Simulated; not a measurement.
# Ti2Ge: which structure is lowest, part 3 of 3

Which of 2 starting structures gives the lowest energy for Ti2Ge? Each is relaxed alike.

DFT PBE, scalar-relativistic, plane waves, PAW.

### 8 Full relaxation (candidate B)

Contents of input.yaml:

```yaml
crystal:
  lattice:
    - [0.0, 3.0224679833, 3.0224679833]
    - [3.0224679833, 0.0, 3.0224679833]
    - [3.0224679833, 3.0224679833, 0.0]
  atoms:
    - { symbol: Ti, position: [0.75, 0.75, 0.75] }
    - { symbol: Ti, position: [0.25, 0.25, 0.25] }
    - { symbol: Ge, position: [0.0, 0.0, 0.0] }
basis:
  ecutwfc: 420
kpoints:
  mp_grid: { grid: [14, 14, 14] }
hamiltonian:
  xc: pbe
scf:
  occupations: { method: gaussian, width: 0.1 }
output:
  forces: true
  stress: true
  eigenvalues: true
relax:
  adjacent_minimum: "off"
  f_tol: 0.01
  max_steps: 80
  cell: { stress_tol: 0.05 }
```

Started as:

```
dft run input.yaml --threads 1 --pin off --max-ram 2560MiB --backend cpu --events-out ev --progress --plain --runs-dir out
```

Log, shortened:

```text
Warning: RAYON_NUM_THREADS=1 ignored (pool sized by the plan → 1); use --threads N
[...]
Pseudopotentials: kind: paw
Pseudopotential: Ti, paw, valence charge 12, recommended cutoff 420 eV (normal), Ti.paw
Pseudopotential: Ge, paw, valence charge 14, recommended cutoff 420 eV (normal), Ge.paw
Functional definition: PBE
[...]
Crystal: 3 atoms, lattice volume = 55.222 Å³
[...]
[... band rows left out ...]
[...]
--- Relaxed structure (1 steps of the walk, 1 accepted, 1 SCFs on fresh bases) ---
  F+E_penalty+E_count = -9295.15953283 eV   max|allowed force component| = 3.855e-18 eV/Å   (the final SCF, on the basis selected at the relaxed cell)
  cell:  # Å, volume = 55.2224 Å³
    - [0.0, 3.0224679833, 3.0224679833]
    - [3.0224679833, 0.0, 3.0224679833]
    - [3.0224679833, 3.0224679833, 0.0]
  atoms:
    - { symbol: Ti, position: [0.75, 0.75, 0.75] }
    - { symbol: Ti, position: [0.25, 0.25, 0.25] }
    - { symbol: Ge, position: [0.0, 0.0, 0.0] }
```

Wall time 15 s (1 thread of Intel Xeon Platinum 8375C at 2.90GHz (Ice Lake), shared host); peak memory 0.49 GiB.

The steps of the relaxation:

```
step  E - E(step 1) (eV/cell)  largest force component (eV/Å)  pressure (GPa)  volume (Å³)
   1                   0.0000                          0.0000           -0.04        55.22
   2                   0.0000                          0.0000           -0.04        55.22
```

Step 1 is the start. Step 2 repeats the geometry before it on a plane-wave basis chosen anew for that cell, so its energy need not be comparable with the rows above.

Lengths and angles in the start's conventional setting:

|  | before | after | change |
| --- | --- | --- | --- |
| a (Å) | 6.045 | 6.045 | 0.0 % |
| b (Å) | 6.045 | 6.045 | 0.0 % |
| c (Å) | 6.045 | 6.045 | 0.0 % |
| volume (Å³/atom) | 18.41 | 18.41 | 0.0 % |
| shortest distance (Å) | 2.618 | 2.618 | 0.0 % |
| space group (0.01 Å) | Fm-3m | Fm-3m | same |

The run keeps the 48 symmetry operations of the start, so it could not have lowered the symmetry.

### 9 Results

This closing draws on all 3 parts. Changes of volume or cell count from the first structure of part 1.

Formation energies count from the elements, computed with the same settings in runs not shown here.

| candidate | start | space group at the end | atoms | volume (Å³/atom) | energy above the lowest (meV/atom) | gap on the mesh (eV) | formation energy (eV/atom) |
| --- | --- | --- | --- | --- | --- | --- | --- |
| B | CaCl2 type (Pnnm, No. 58) | Fm-3m | 3 | 18.41 | 0.0 | 0.00 | -0.278 |
| A | fluorite type (Fm-3m, No. 225) | Fm-3m | 3 | 18.41 | 0.0 | 0.00 | -0.278 |

In words: B and A end within 0.1 meV/atom of each other in the same space group, most likely the same structure. Other structures, not tried here, may lie lower. Candidate B ended in another space group than at the start: Pnnm to Fm-3m. With -0.28 eV/atom the lowest lies under the elements, which doesn't yet make it stable against other compounds of them.
